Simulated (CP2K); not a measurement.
# A workflow on SnHF2 (SMILES [F][SnH][F])

We compute a geometry optimisation (PM6), then molecular dynamics (PM6) of SnHF2. 

The calculation is run with CP2K 2026.2.

4 further runs of the same task are left out: 1 that didn't finish, 3 set aside as unsound or not needed.

## 1. Starting point

The species is SnHF2 (4 atoms), meant as a doublet with charge 0. SMILES: `[F][SnH][F]`. Geometry: a rough force-field guess. The run starts from this shape.

Bond lengths: F1–Sn2 2.006 Å, Sn2–F3 1.934 Å, Sn2–H4 1.749 Å. Angles: F1–Sn2–F3 110.2°, F1–Sn2–H4 107.8°, F3–Sn2–H4 107.7°.

## 2. A structure relaxation at PM6 (run 1)

File molecule.inp:

```
&GLOBAL
   PROJECT molecule
   RUN_TYPE GEO_OPT
   PRINT_LEVEL LOW
&END GLOBAL

&FORCE_EVAL
   METHOD Quickstep
   &DFT
      CHARGE 0
      MULTIPLICITY 2
      UNRESTRICTED_KOHN_SHAM T
      &QS
         METHOD PM6
         EPS_DEFAULT 1.0E-10
         &SE
            &COULOMB
               CUTOFF [angstrom] 50
               RC_RANGE [angstrom] 0
            &END COULOMB
            &EXCHANGE
               CUTOFF [angstrom] 50
               RC_RANGE [angstrom] 0
            &END EXCHANGE
         &END SE
      &END QS
      ! no periodic images
      &POISSON
         PERIODIC NONE
         POISSON_SOLVER ANALYTIC
      &END POISSON
      ! SCF settings
      &SCF
         SCF_GUESS ATOMIC
         EPS_SCF 1.0E-06
         MAX_SCF 100
         ADDED_MOS 2
         &DIAGONALIZATION
            ALGORITHM STANDARD
         &END DIAGONALIZATION
         &MIXING
            METHOD DIRECT_P_MIXING
            ALPHA 0.4
         &END MIXING
      &END SCF
      ! extra output
      &PRINT
         &MOMENTS
            PERIODIC F
            REFERENCE COM
            MAX_MOMENT 1
         &END MOMENTS
         &MULLIKEN OFF
         &END MULLIKEN
         &HIRSHFELD OFF
         &END HIRSHFELD
      &END PRINT
   &END DFT
   ! atoms, cell and kinds
   &SUBSYS
      &CELL
         ABC [angstrom] 9.1 11.1 10.7
         PERIODIC NONE
      &END CELL
      &COORD
         UNIT bohr
         F      1.2742423    -2.5700275     2.0786987
         Sn    -0.8741873    -0.0351489     0.2522784
         F      0.5584141     3.3104222     0.5892166
         H     -0.8535893    -0.8191963    -2.9583662
      &END COORD
      &TOPOLOGY
         &CENTER_COORDINATES
         &END CENTER_COORDINATES
      &END TOPOLOGY
   &END SUBSYS
&END FORCE_EVAL

! ionic moves
&MOTION
   &GEO_OPT
      OPTIMIZER BFGS
      MAX_ITER 100
      MAX_FORCE 4.5E-04
      RMS_FORCE 3.0E-04
   &END GEO_OPT
   &PRINT
      &TRAJECTORY
         &EACH
            GEO_OPT 1
         &END EACH
      &END TRAJECTORY
      &FORCES ON
         &EACH
            GEO_OPT 1
         &END EACH
      &END FORCES
      &RESTART OFF
      &END RESTART
      &RESTART_HISTORY OFF
      &END RESTART_HISTORY
   &END PRINT
&END MOTION
```

Command:

```sh
OMP_NUM_THREADS=1 cp2k.psmp -i molecule.inp -o molecule.out
```

Log:

```text
CP2K| version string:                                       CP2K version 2026.2
 CP2K| Input file name                                              molecule.inp

 GLOBAL| Basis set file name                                           BASIS_SET
 GLOBAL| Potential file name                                           POTENTIAL
 GLOBAL| Coordinate file name                                      __STD_INPUT__
 GLOBAL| Method name                                                        CP2K
 GLOBAL| Project name                                                   molecule
 GLOBAL| Run type                                                        GEO_OPT
 GLOBAL| FFT library                                                       FFTW3
 GLOBAL| Diagonalization library                                       ScaLAPACK
 GLOBAL| Global print level                                                  LOW
 GLOBAL| Total number of message passing processes                             1
 GLOBAL| Number of threads for this process                                    1
 GLOBAL| CPU model name                                                  UNKNOWN

 GENERATE|  Preliminary Number of Bonds generated:                             0
 GENERATE|  Achieved consistency in connectivity generation.

                                   2008 - 2015

 SEMIEMPIRICAL|                             Coulomb Integral cutoff/taper values
 SEMIEMPIRICAL| Cutoff [a.u.]                                             94.486
 SEMIEMPIRICAL| Taper  [a.u.]                                             94.486
 SEMIEMPIRICAL| Range  [a.u.]                                              0.000

 SEMIEMPIRICAL|                            Exchange Integral cutoff/taper values
 SEMIEMPIRICAL| Cutoff [a.u.]                                             94.486
 SEMIEMPIRICAL| Taper  [a.u.]                                             94.486
 SEMIEMPIRICAL| Range  [a.u.]                                              0.000

 TOTAL NUMBERS AND MAXIMUM NUMBERS

  Total number of            - Atomic kinds:                                   3
                             - Atoms:                                          4
                             - Shell sets:                                     7
                             - Shells:                                         7
                             - Primitive Cartesian functions:                 42
                             - Cartesian basis functions:                     13
                             - Spherical basis functions:                     13

  Maximum angular momentum of the orbital basis functions:                     1

 SCF PARAMETERS         Density guess:                                    ATOMIC
                        --------------------------------------------------------
                        max_scf:                                             100
                        max_scf_history:                                       0
                        max_diis:                                              4
                        --------------------------------------------------------
                        eps_scf:                                        1.00E-06
                        eps_scf_history:                                0.00E+00
                        eps_diis:                                       1.00E-01
                        eps_eigval:                                     1.00E-05
                        --------------------------------------------------------
                        level_shift [a.u.]:                             0.000000
                        added MOs                                         2    2
                        --------------------------------------------------------
                        Mixing method:                           DIRECT_P_MIXING
                        --------------------------------------------------------
                        No outer SCF

 BFGS| Use rational function optimization for step estimation:                NO
 BFGS| Use model Hessian for initial guess:                                  YES
 BFGS| Restart Hessian:                                                       NO
 BFGS| Trust radius:                                                       0.472

 *******************************************************************************
 ***                     STARTING GEOMETRY OPTIMIZATION                      ***
 ***                                   BFGS                                  ***
 *******************************************************************************

 Extrapolation method: initial_guess

 Spin 1

 Number of electrons:                                                         10
 Number of occupied orbitals:                                                 10
 Number of molecular orbitals:                                                12

 Spin 2

 Number of electrons:                                                          9
 Number of occupied orbitals:                                                  9
 Number of molecular orbitals:                                                11

 Number of orbital functions:                                                 13
 Number of independent orbital functions:                                     13

 SCF WAVEFUNCTION OPTIMIZATION

[... 24 lines left out ...]
  *** SCF run converged in    21 steps ***
[... 11 lines left out ...]
 SE_DIPOLE| Dipole type                                             non-periodic
[... 2 lines left out ...]
 SE_DIPOLE| Derivative [a.u.]       0.00000000       0.00000000       0.00000000
[... 49 lines left out ...]
  *** SCF run converged in    12 steps ***
[... 11 lines left out ...]
 SE_DIPOLE| Dipole type                                             non-periodic
[... 2 lines left out ...]
 SE_DIPOLE| Derivative [a.u.]       0.00000000       0.00000000       0.00000000
[... 17 lines left out ...]
 OPT| Maximum step size is converged                                          NO
[... 6 lines left out ...]
 OPT| Convergence limit for maximum gradient                        0.0004500000
[... 4 lines left out ...]
 OPT| RMS gradient is converged                                               NO
[... 47 lines left out ...]
  Total energy [eV]:                                        -1029.82977060054986
[... 5 lines left out ...]
 SE_DIPOLE| Moment [a.u.]           1.47189311       0.41572671       0.88686241
[... 8 lines left out ...]
 OPT| Total energy [hartree]                                      -37.8455493491
[... 13 lines left out ...]
 OPT| Convergence limit for RMS step size                           0.0015000000
[... 4 lines left out ...]
 OPT| Maximum gradient is converged                                           NO
[... 30 lines left out ...]
  Step     Update method      Time    Convergence         Total energy    Change
[... 23 lines left out ...]
  Heat of formation [kcal/mol]:                               -89.99134457310046
[... 3 lines left out ...]
 SE_DIPOLE| Moment [Debye]          3.75258079       1.02463245       2.28682844
[... 17 lines left out ...]
 OPT| Convergence limit for maximum step size                       0.0030000000
[... 4 lines left out ...]
 OPT| RMS step size is converged                                              NO
[... 6 lines left out ...]
 OPT| Convergence limit for RMS gradient                            0.0003000000
[... 41 lines left out ...]
  *** SCF run converged in    11 steps ***
[... 11 lines left out ...]
 SE_DIPOLE| Dipole type                                             non-periodic
[... 2 lines left out ...]
 SE_DIPOLE| Derivative [a.u.]       0.00000000       0.00000000       0.00000000
[... 17 lines left out ...]
 OPT| Maximum step size is converged                                          NO
[... 6 lines left out ...]
 OPT| Convergence limit for maximum gradient                        0.0004500000
[... 4 lines left out ...]
 OPT| RMS gradient is converged                                               NO
[... 46 lines left out ...]
  Total energy [eV]:                                        -1029.83474759068190
[... 5 lines left out ...]
 SE_DIPOLE| Moment [a.u.]           1.51967418       0.39936034       0.92328634
[... 8 lines left out ...]
 OPT| Total energy [hartree]                                      -37.8457322501
[... 13 lines left out ...]
 OPT| Convergence limit for RMS step size                           0.0015000000
[... 4 lines left out ...]
 OPT| Maximum gradient is converged                                           NO
[... 30 lines left out ...]
  Step     Update method      Time    Convergence         Total energy    Change
[... 21 lines left out ...]
  Heat of formation [kcal/mol]:                               -90.04903526654174
[... 3 lines left out ...]
 SE_DIPOLE| Moment [Debye]          3.88293220       1.02078542       2.36572129
[... 17 lines left out ...]
 OPT| Convergence limit for maximum step size                       0.0030000000
[... 4 lines left out ...]
 OPT| RMS step size is converged                                              NO
[... 6 lines left out ...]
 OPT| Convergence limit for RMS gradient                            0.0003000000
[... 38 lines left out ...]
  *** SCF run converged in     8 steps ***
[... 11 lines left out ...]
 SE_DIPOLE| Dipole type                                             non-periodic
[... 2 lines left out ...]
 SE_DIPOLE| Derivative [a.u.]       0.00000000       0.00000000       0.00000000
[... 17 lines left out ...]
 OPT| Maximum step size is converged                                          NO
[... 6 lines left out ...]
 OPT| Convergence limit for maximum gradient                        0.0004500000
[... 4 lines left out ...]
 OPT| RMS gradient is converged                                              YES
[... 44 lines left out ...]
  Total energy [eV]:                                        -1029.83504484318814
[... 1 line left out ...]
  Atomic reference energy [eV]:                              1025.93007968645952
  Heat of formation [kcal/mol]:                               -90.05064291333588

 SE_DIPOLE| Dipole type                                             non-periodic
 SE_DIPOLE| Moment [a.u.]           1.52295744       0.40392694       0.93858527
 SE_DIPOLE| Moment [Debye]          3.87097132       1.02667977       2.38564557
 SE_DIPOLE| Derivative [a.u.]       0.00000000       0.00000000       0.00000000

 ENERGY| Total FORCE_EVAL ( QS ) energy [hartree]            -37.845743173957430

 OPT| **************************************************************************
 OPT| Step number                                                              8
 OPT| Optimization method                                                   BFGS
 OPT| Total energy [hartree]                                      -37.8457431740
 OPT| Effective energy change [hartree]                            -0.0000006094
 OPT| Predicted energy change [hartree]                            -0.0000005060
 OPT| Scaling factor                                                0.0000000000
 OPT| Step size                                                     0.0021097810
 OPT| Trust radius                                                  0.4724315332
 OPT| Decrease in energy                                                     YES
 OPT| Used time [s]                                                        0.022
 OPT|
 OPT| Maximum step size                                             0.0021097810
 OPT| Convergence limit for maximum step size                       0.0030000000
 OPT| Maximum step size is converged                                         YES
 OPT|
 OPT| RMS step size                                                 0.0013490537
 OPT| Convergence limit for RMS step size                           0.0015000000
 OPT| RMS step size is converged                                             YES
 OPT|
 OPT| Maximum gradient                                              0.0001256923
 OPT| Convergence limit for maximum gradient                        0.0004500000
 OPT| Maximum gradient is converged                                          YES
 OPT|
 OPT| RMS gradient                                                  0.0000498183
 OPT| Convergence limit for RMS gradient                            0.0003000000
 OPT| RMS gradient is converged                                              YES
 OPT| **************************************************************************
 OPT| Estimated peak process memory after this step [MiB]                    139

 *******************************************************************************
 ***                    GEOMETRY OPTIMIZATION COMPLETED                      ***
 *******************************************************************************

 write_final_structure: Optimization converged, writing XYZ file gladly:
  molecule-FINAL-1_8.xyz

 write_final_structure: Optimization converged, writing CIF file gladly:
  molecule-FINAL-1_8.cif

 write_final_structure: Done!

                    Reevaluating energy at the minimum

 Extrapolation method: ASPC

 Spin 1

 Number of electrons:                                                         10
 Number of occupied orbitals:                                                 10
 Number of molecular orbitals:                                                12

 Spin 2

 Number of electrons:                                                          9
 Number of occupied orbitals:                                                  9
 Number of molecular orbitals:                                                11

 Number of orbital functions:                                                 13
 Number of independent orbital functions:                                     13

 SCF WAVEFUNCTION OPTIMIZATION

  Step     Update method      Time    Convergence         Total energy    Change
  ------------------------------------------------------------------------------
     1 P_Mix/Diag. 0.40E+00    0.0     0.00017220       -37.8457430401 -3.78E+01
     2 P_Mix/Diag. 0.40E+00    0.0     0.00013089       -37.8457430796 -3.95E-08
     3 DIIS/Diag.  0.12E-04    0.0     0.00016243       -37.8457431091 -2.95E-08
     4 DIIS/Diag.  0.40E-05    0.0     0.00000883       -37.8457431732 -6.41E-08
     5 DIIS/Diag.  0.58E-05    0.0     0.00002196       -37.8457431723  8.38E-10
     6 DIIS/Diag.  0.12E-05    0.0     0.00000608       -37.8457431739 -1.56E-09
     7 DIIS/Diag.  0.29E-06    0.0     0.00000088       -37.8457431740 -6.82E-11

  *** SCF run converged in     7 steps ***

  Core-core repulsion energy [eV]:                            637.49782643321760
  Core Hamiltonian energy [eV]:                             -1759.97648166023987
  Two-electron integral energy [eV]:                          185.28722076771385
  Electronic energy [eV]:                                   -1667.33287127638300

  Total energy [eV]:                                        -1029.83504484316541

  Atomic reference energy [eV]:                              1025.93007968645952
  Heat of formation [kcal/mol]:                               -90.05064291281421

 SE_DIPOLE| Dipole type                                             non-periodic
 SE_DIPOLE| Moment [a.u.]           1.52295787       0.40392712       0.93858525
 SE_DIPOLE| Moment [Debye]          3.87097243       1.02668024       2.38564551
 SE_DIPOLE| Derivative [a.u.]       0.00000000       0.00000000       0.00000000

 ENERGY| Total FORCE_EVAL ( QS ) energy [hartree]            -37.845743173956130

 MEMORY| Estimated peak process memory [MiB]                                 139

 -------------------------------------------------------------------------------
 -                                                                             -
 -                                T I M I N G                                  -
 -                                                                             -
 -------------------------------------------------------------------------------
 SUBROUTINE                       CALLS  ASD         SELF TIME        TOTAL TIME
                                MAXIMUM       AVERAGE  MAXIMUM  AVERAGE  MAXIMUM
 CP2K                                 1  1.0    0.002    0.002    0.291    0.291
 cp_geo_opt                           1  2.0    0.000    0.000    0.285    0.285
 geoopt_bfgs                          1  3.0    0.002    0.002    0.285    0.285
 cp_eval_at                          10  4.0    0.001    0.001    0.278    0.278
 qs_energies                         10  5.9    0.000    0.000    0.266    0.266
 qs_forces                            9  5.0    0.001    0.001    0.259    0.259
 scf_env_do_scf                      10  6.9    0.000    0.000    0.242    0.242
 scf_env_do_scf_inner_loop          108  7.9    0.006    0.006    0.242    0.242
 qs_scf_new_mos                     108  8.9    0.001    0.001    0.180    0.180
 calculate_dm_sparse                234  9.9    0.001    0.001    0.135    0.135
 cp_dbcsr_plus_fm_fm_t              234 10.9    0.002    0.002    0.133    0.133
 dbcsr_multiply_generic             234 11.9    0.006    0.006    0.102    0.102
 make_m2s                           468 12.9    0.003    0.003    0.056    0.056
 rebuild_ks_matrix                  117  9.7    0.000    0.000    0.047    0.047
 build_se_fock_matrix               117 10.7    0.001    0.001    0.046    0.046
 -------------------------------------------------------------------------------

 -------------------------------------------------------------------------------
```

It took 0.54 s on 1 thread of Arm Neoverse V1, shared host.

The path in brief:

```
step  energy from the first frame kept (eV)  largest force (eV/Å)
   1                                 0.0000                1.1075
   2                                -0.0251                0.2345
   3                                -0.0278                0.0770
   4                                -0.0293                0.0683
   5                                -0.0301                0.0651
   6                                -0.0303                0.0252
   7                                -0.0303                0.0083
   8                                -0.0304                0.0068
   9                                -0.0304                0.0068
```

After the run. Bond lengths: F1–Sn2 1.986 Å, Sn2–F3 1.987 Å, Sn2–H4 1.700 Å. Angles: F1–Sn2–F3 104.1°, F1–Sn2–H4 108.3°, F3–Sn2–H4 108.4°.

(Part 1 of 2 ends here.)
